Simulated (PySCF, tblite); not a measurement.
# C₅H₉FGeO₂: geometry, infrared bands and NMR shifts

Wanted: the infrared bands and NMR shifts of C₅H₉FGeO₂ (`C[CH2][GeH2][C](F)(C=O)C=O`), by calculation.

Programs: tblite 0.8.0 and PySCF 2.14.0, with density-fitted response routines of our own. Each step states its level of theory. These are calculated values for one molecule in the gas phase, unless marked as measured. Atoms count from 0, in the outputs and in this text.

### Step 1. The starting structure

18 atoms, charge 0, multiplicity 1; geometry from: force field or distance geometry start.

Bonds of the start (Å): C0–C1 1.54, C1–Ge2 1.94, Ge2–C3 1.93, C3–F4 1.41, C3–C5 1.49, C5–O6 1.22, C3–C7 1.51, C7–O8 1.22, C0–H9 1.10, C0–H10 1.11, C0–H11 1.13, C1–H12 1.09, C1–H13 1.11, Ge2–H14 1.57, Ge2–H15 1.54, C5–H16 1.08, C7–H17 1.08.

### Step 2. Relaxing the molecule with GFN2-xTB

What the job is given:

```
{"job": {"kind": "relax", "xc": "GFN2-xTB", "basis": "xTB"}, "charge": 0, "multiplicity": 1}
C      2.596800    -0.534800    -0.224500
C      1.621100     0.176500    -1.181100
Ge     0.150200     0.959500    -0.195000
C     -1.329500    -0.252500     0.039700
F     -0.950000    -1.416300     0.741000
C     -2.000300    -0.675700    -1.221400
O     -1.964700    -1.861800    -1.493500
C     -2.362900     0.387000     0.929300
O     -3.526800     0.493000     0.570000
H      3.619500    -0.406100    -0.595300
H      2.316500    -1.598600    -0.082700
H      2.520500    -0.080700     0.809000
H      1.284300    -0.478600    -1.991000
H      2.197600     1.000800    -1.643500
H      0.649600     1.345100     1.237200
H     -0.326300     2.199000    -0.978600
H     -2.490100     0.021800    -1.886300
H     -2.014400     0.728900     1.890500
```

Launch:

```
$ OMP_NUM_THREADS=1 python probes_run.py task.json out
```

One launch serves the whole session: the jobs run in the order shown.

Output:

```text
step      E/eV     max force
  0    -816.04551    2.883
  1    -816.18312    3.382
  2    -816.33880    0.687
  3    -816.39956    0.685
  4    -816.48770    0.718
  5    -816.53859    0.764
  6    -816.58902    0.543
  7    -816.61279    0.446
  8    -816.62780    0.579
  9    -816.63952    0.330
 10    -816.65263    0.322
 11    -816.67174    0.339
 12    -816.68455    0.330
 13    -816.70181    0.376
 14    -816.71745    0.385
 15    -816.73687    0.439
 16    -816.75678    0.479
 17    -816.77888    0.414
 18    -816.80162    0.416
 19    -816.82685    0.531
 20    -816.85294    0.525
 21    -816.85825    1.590
 22    -816.88716    0.680
 23    -816.90443    0.371
 24    -816.92866    0.564
 25    -816.94042    0.376
 26    -816.95184    0.433
 27    -816.95900    0.336
 28    -816.96371    0.250
 29    -816.96780    0.149
 30    -816.97358    0.160
 31    -816.97659    0.183
 32    -816.98080    0.213
 33    -816.98403    0.215
 34    -816.98713    0.157
 35    -816.98953    0.144
 36    -816.99171    0.100
 37    -816.99339    0.107
 38    -816.99467    0.100
 39    -816.99593    0.209
 40    -816.99760    0.136
 41    -817.00014    0.153
 42    -817.00339    0.141
 43    -817.00576    0.121
 44    -817.00772    0.107
 45    -817.00908    0.090
 46    -817.01021    0.079
 47    -817.01112    0.071
 48    -817.01198    0.084
 49    -817.01291    0.081
 50    -817.01391    0.099
 51    -817.01474    0.081
 52    -817.01527    0.042
 53    -817.01566    0.054
 54    -817.01610    0.063
 55    -817.01663    0.059
 56    -817.01720    0.047
 57    -817.01768    0.050
 58    -817.01811    0.046
 59    -817.01860    0.048
 60    -817.01924    0.052
 61    -817.01993    0.056
 62    -817.02050    0.074
 63    -817.02090    0.042
 64    -817.02123    0.037
 65    -817.02149    0.037
 66    -817.02173    0.029
 67    -817.02189    0.023
 68    -817.02199    0.021
 69    -817.02207    0.020
 70    -817.02214    0.017
 71    -817.02221    0.017
 72    -817.02228    0.017
 73    -817.02235    0.018
 74    -817.02241    0.023
 75    -817.02249    0.026
 76    -817.02257    0.022
 77    -817.02265    0.025
 78    -817.02273    0.023
 79    -817.02279    0.019
 80    -817.02285    0.018
 81    -817.02292    0.019
 82    -817.02299    0.018
 83    -817.02305    0.018
 84    -817.02309    0.020
 85    -817.02314    0.017
 86    -817.02321    0.021
 87    -817.02327    0.019
 88    -817.02332    0.016
 89    -817.02337    0.017
 90    -817.02342    0.019
 91    -817.02350    0.023
 92    -817.02359    0.020
 93    -817.02367    0.023
 94    -817.02373    0.021
 95    -817.02380    0.021
 96    -817.02386    0.021
 97    -817.02390    0.012
 98    -817.02392    0.009
```

Along the way: (not every step is listed)

```csv
step,energy from step 0 (eV),largest force (eV/Å)
0,0.0000,2.8831
1,-0.1376,3.3815
2,-0.2933,0.6868
3,-0.3540,0.6850
4,-0.4422,0.7183
5,-0.4931,0.7639
6,-0.5435,0.5426
7,-0.5673,0.4459
8,-0.5823,0.5791
16,-0.7113,0.4789
24,-0.8832,0.5643
32,-0.9353,0.2127
40,-0.9521,0.1362
48,-0.9665,0.0842
56,-0.9717,0.0471
64,-0.9757,0.0369
72,-0.9768,0.0167
80,-0.9773,0.0185
88,-0.9778,0.0163
93,-0.9782,0.0231
94,-0.9782,0.0207
95,-0.9783,0.0206
96,-0.9783,0.0209
97,-0.9784,0.0118
98,-0.9784,0.0086
```

Distances of close pairs at the start and the end, largest changes first:

```csv
bond,before (Å),after (Å),change (Å)
Ge2–C3,1.927,2.064,+0.137
Ge2–H14,1.565,1.511,-0.054
C1–Ge2,1.936,1.987,+0.051
C0–H11,1.131,1.089,-0.042
Ge2–H15,1.542,1.506,-0.036
C3–C7,1.506,1.470,-0.036
C3–F4,1.411,1.381,-0.030
C5–H16,1.081,1.107,+0.026
```

The next job starts from the end point, and lists it.

### Step 3. Vibrational analysis with GFN2-xTB

What the job is given:

```
{"job": {"kind": "ir", "xc": "GFN2-xTB", "basis": "xTB"}, "charge": 0, "multiplicity": 1}
C      2.443007    -0.607401    -0.241949
C      1.608614     0.252215    -1.185331
Ge     0.086558     1.127947    -0.255823
C     -1.308903    -0.330608     0.173281
F     -0.643723    -1.284909     0.916745
C     -1.711875    -0.804760    -1.170033
O     -1.248783    -1.749698    -1.744147
C     -2.377336     0.325426     0.941526
O     -3.054296     1.213889     0.490205
H      3.274088    -1.058150    -0.779719
H      1.841684    -1.406771     0.183988
H      2.844655    -0.006139     0.572704
H      1.209435    -0.358900    -1.997159
H      2.227736     1.030505    -1.634769
H      0.431609     1.661559     1.115123
H     -0.666941     2.187433    -1.014986
H     -2.469760    -0.133746    -1.618108
H     -2.494530    -0.051575     1.972037
```

Output:

```text
mode    cm-1     km/mol
  1     -12.2      0.48
  2      59.0      0.04
  3      63.1      0.87
  4      91.3     10.08
  5     123.9      2.29
  6     159.3      8.27
  7     177.1      3.29
  8     209.7     27.59
  9     213.9      0.59
 10     240.7      5.75
 11     263.7      6.69
 12     276.7      6.54
 13     407.5     36.90
 14     472.6     34.47
 15     539.1      5.52
 16     555.2     12.55
 17     604.6     21.08
 18     621.0    186.04
 19     688.7     29.20
 20     732.2    153.76
 21     804.5    166.85
 22     820.9     93.67
 23     889.7      3.78
 24     940.6     41.20
 25     967.6     14.14
 26    1004.8      8.71
 27    1062.2      9.66
 28    1127.2     46.10
 29    1160.1    156.78
 30    1218.3      3.96
 31    1241.4      2.02
 32    1333.2     14.40
 33    1346.2     31.02
 34    1412.5      5.42
 35    1439.4      1.86
 36    1486.3      3.97
 37    1495.4      6.29
 38    1727.6    520.01
 39    1766.4    230.05
 40    1920.5    233.21
 41    2003.1    417.04
 42    2764.6     59.27
 43    2808.1     75.61
 44    2953.7     21.76
 45    2963.3     15.05
 46    3012.5     24.30
 47    3033.3     34.34
 48    3044.8     10.38
```

Which atoms move in the most intense modes:

```csv
cm⁻¹,km/mol,atoms
621,186.0,H15 64 %
732,153.8,"H13 24 %, H12 23 %, C1 15 %, H14 12 %"
804,166.8,"H15 49 %, H14 47 %"
1160,156.8,"C3 66 %, C7 21 %"
1728,520.0,"C7 49 %, O8 33 %"
1766,230.1,"C5 49 %, O6 33 %, C7 10 %"
1920,233.2,"H14 70 %, H15 28 %"
2003,417.0,"H15 70 %, H14 28 %"
```

### Step 4. NMR shieldings: PBE0/pcSseg-1

The job, as its differences from that of step 3:

```diff
@@ -1,2 +1,2 @@
-{"job": {"kind": "ir", "xc": "GFN2-xTB", "basis": "xTB"}, "charge": 0, "multiplicity": 1}
+{"job": {"kind": "nmr", "xc": "PBE0", "basis": "pcSseg-1"}, "charge": 0, "multiplicity": 1}
 C      2.443007    -0.607401    -0.241949
```

Method: GIAO PBE0/pcSseg-1 NMR shielding, non-relativistic, gas phase.

Output:

```text
coarse grid: 71224 points
cycle   1  E = -2521.8711856374  dE =  6.346e-01  |g| = 1.459e+00  |ddm| = 3.893e+00
cycle   2  E = -2520.6997442986  dE =  1.171e+00  |g| = 2.832e+00  |ddm| = 3.850e+00
cycle   3  E = -2522.1604988077  dE = -1.461e+00  |g| = 4.200e-01  |ddm| = 3.226e+00
cycle   4  E = -2522.1878651069  dE = -2.737e-02  |g| = 1.384e-01  |ddm| = 3.921e-01
cycle   5  E = -2522.1903793590  dE = -2.514e-03  |g| = 2.787e-02  |ddm| = 1.112e-01
cycle   6  E = -2522.1905036404  dE = -1.243e-04  |g| = 1.349e-02  |ddm| = 2.584e-02
cycle   7  E = -2522.1905331735  dE = -2.953e-05  |g| = 3.774e-03  |ddm| = 1.186e-02
cycle   8  E = -2522.1905356707  dE = -2.497e-06  |g| = 1.451e-03  |ddm| = 4.169e-03
final grid: 151448 points
cycle   9  E = -2522.1905575313  dE =  8.786e-07  |g| = 2.756e-03  |ddm| = 4.287e-03
cycle  10  E = -2522.1905531280  dE =  4.403e-06  |g| = 5.626e-03  |ddm| = 6.410e-03
cycle  11  E = -2522.1905588989  dE = -5.771e-06  |g| = 3.394e-04  |ddm| = 4.426e-03
cycle  12  E = -2522.1905589182  dE = -1.922e-08  |g| = 3.824e-05  |ddm| = 2.527e-04
cycle  13  E = -2522.1905589184  dE = -2.301e-10  |g| = 1.991e-05  |ddm| = 5.198e-05
converged SCF energy = -2522.1905589184

GIAO shielding tensors (ppm)
atom      isotropic    diamagn.    paramagn.     s11        s22        s33       span
  0 C      174.100     247.758     -73.658    164.491    169.929    187.880     23.389
  1 C      176.585     252.198     -75.613    164.480    176.618    188.658     24.178
  2 Ge    1422.286    2758.335   -1336.049   1280.643   1416.281   1569.936    289.293
  3 C       69.161     252.449    -183.288     34.393     80.418     92.672     58.279
  4 F      395.883     478.133     -82.250    340.372    397.189    450.089    109.717
  5 C       -5.653     247.457    -253.110    -98.032     -5.094     86.167    184.200
  6 O     -309.659     399.135    -708.794   -932.959   -395.265    399.246   1332.205
  7 C      -15.862     249.470    -265.332   -105.812    -24.424     82.649    188.461
  8 O     -322.651     399.060    -721.711   -969.030   -390.991    392.069   1361.099
  9 H       30.320      28.033       2.287     25.126     27.182     38.651     13.525
 10 H       30.093      31.850      -1.757     24.321     30.623     35.335     11.013
 11 H       30.651      30.445       0.206     25.890     29.068     36.994     11.104
 12 H       30.064      32.313      -2.249     25.809     28.614     35.770      9.960
 13 H       30.708      30.403       0.305     24.807     28.788     38.529     13.721
 14 H       27.401      30.971      -3.569     21.888     22.862     37.455     15.567
 15 H       27.099      31.105      -4.006     19.864     22.529     38.904     19.040
 16 H       22.153      28.894      -6.740     19.772     21.473     25.214      5.442
 17 H       21.327      27.924      -6.597     18.902     20.545     24.533      5.631
```

Run time: 86 s. Hardware: 1 thread of Arm Neoverse N1, shared host; peak memory 1.1 GiB.

The references, computed at this level on geometries of the same kind, shield at (ppm): 1H TMS 31.72, 13C TMS 186.9, 19F CFCl3 170.9, 17O H2O 336.1, 73Ge GeMe4 1331. Their shielding less the atom's gives the shift. The references are single molecules in the gas phase, so shifts against H2O, NH3, PH3, H3PO4 or CFCl3 are not on the usual liquid scales and can be off by tens of ppm. Atoms listed in one row are averaged.

```csv
atoms,environment,σ (ppm),δ (ppm)
"C5, C7",aldehyde carbonyl carbon,-10.8,197.7
C3,"fully substituted sp3 carbon bonded to F and Ge, α to a carbonyl",69.2,117.8
C0,methyl carbon,174.1,12.8
C1,sp3 CH2 bonded to Ge,176.6,10.3
"H16, H17",hydrogen on an aldehyde carbonyl carbon,21.74,9.98
"H14, H15",hydrogen on a germanium bonded to 2 C,27.25,4.47
"H9, H10, H11",hydrogen on a methyl carbon,30.35,1.36
"H12, H13",hydrogen on an sp3 CH2 bonded to Ge,30.39,1.33
Ge2,"germanium bonded to 2 C, 2 H",1422,-91
F4,fluorine on an sp3 carbon,395.9,-224.9
"O6, O8",aldehyde oxygen,-316.2,652.2
```

The run also stored atomic charges by several schemes (e):

```csv
atoms,Mulliken,IAO,Hirshfeld,ESP fit
C0,-0.27,-0.41,-0.12,-0.17
C1,-0.51,-0.48,-0.13,0.03
Ge2,0.39,0.64,0.36,0.18
C3,-0.20,0.01,0.01,0.11
F4,-0.30,-0.30,-0.09,-0.23
"C5, C7",0.32,0.24,0.11,0.38
"O6, O8",-0.35,-0.39,-0.22,-0.43
```

Mayer bond orders: C0–C1 1.03, C1–Ge2 0.99, Ge2–C3 0.71, C3–F4 0.84, C3–C5 0.90, C5–O6 2.01, C3–C7 0.94, C7–O8 1.96.

### Step 5. Summary of results

```
                                                               quantity                         value
                              strongest single infrared mode (GFN2-xTB)         1728 cm⁻¹, 520 km/mol
                                           zero-point energy (GFN2-xTB)                 77.6 kcal/mol
13C shifts against TMS (PBE0/pcSseg-1, means over atoms taken as alike)  197.7, 117.8, 12.8, 10.3 ppm
 1H shifts against TMS (PBE0/pcSseg-1, means over atoms taken as alike)    9.98, 4.47, 1.36, 1.33 ppm
                              73Ge shifts against GeMe4 (PBE0/pcSseg-1)                       -91 ppm
                               19F shifts against CFCl3 (PBE0/pcSseg-1)                    -224.9 ppm
17O shifts against H2O (PBE0/pcSseg-1, means over atoms taken as alike)                     652.2 ppm
```

The optimisation took 98 steps and gained 0.978 eV; among the close pairs (by a distance rule), Ge2–C3 changed most, from 1.927 to 2.064 Å. The lowest mode is slightly imaginary (12i cm⁻¹), a soft motion within the noise of the Hessian, so the minimum is not strictly shown. The strongest single mode, at 1728 cm⁻¹, moves mainly C7 and O8. Unscaled tight-binding wavenumbers are off by several per cent, some by more. Its intensities can rank the bands wrongly. The most deshielded carbon is C5, C7 (mean) (aldehyde carbonyl carbon), at 197.7 ppm: the double bond to the heteroatom, with no lone-pair donor beside it, deshields it most. The most deshielded hydrogen is H16, H17 (mean) (hydrogen on an aldehyde carbonyl carbon), at 9.98 ppm: the formyl region, downfield of aromatic protons. At PBE0/pcSseg-1: The widest tensor belongs to O6, O8: span 1347 ppm, with a paramagnetic part of -715 ppm. Spin-orbit coupling is left out, which matters for shieldings and couplings at and beside the heavy atoms.
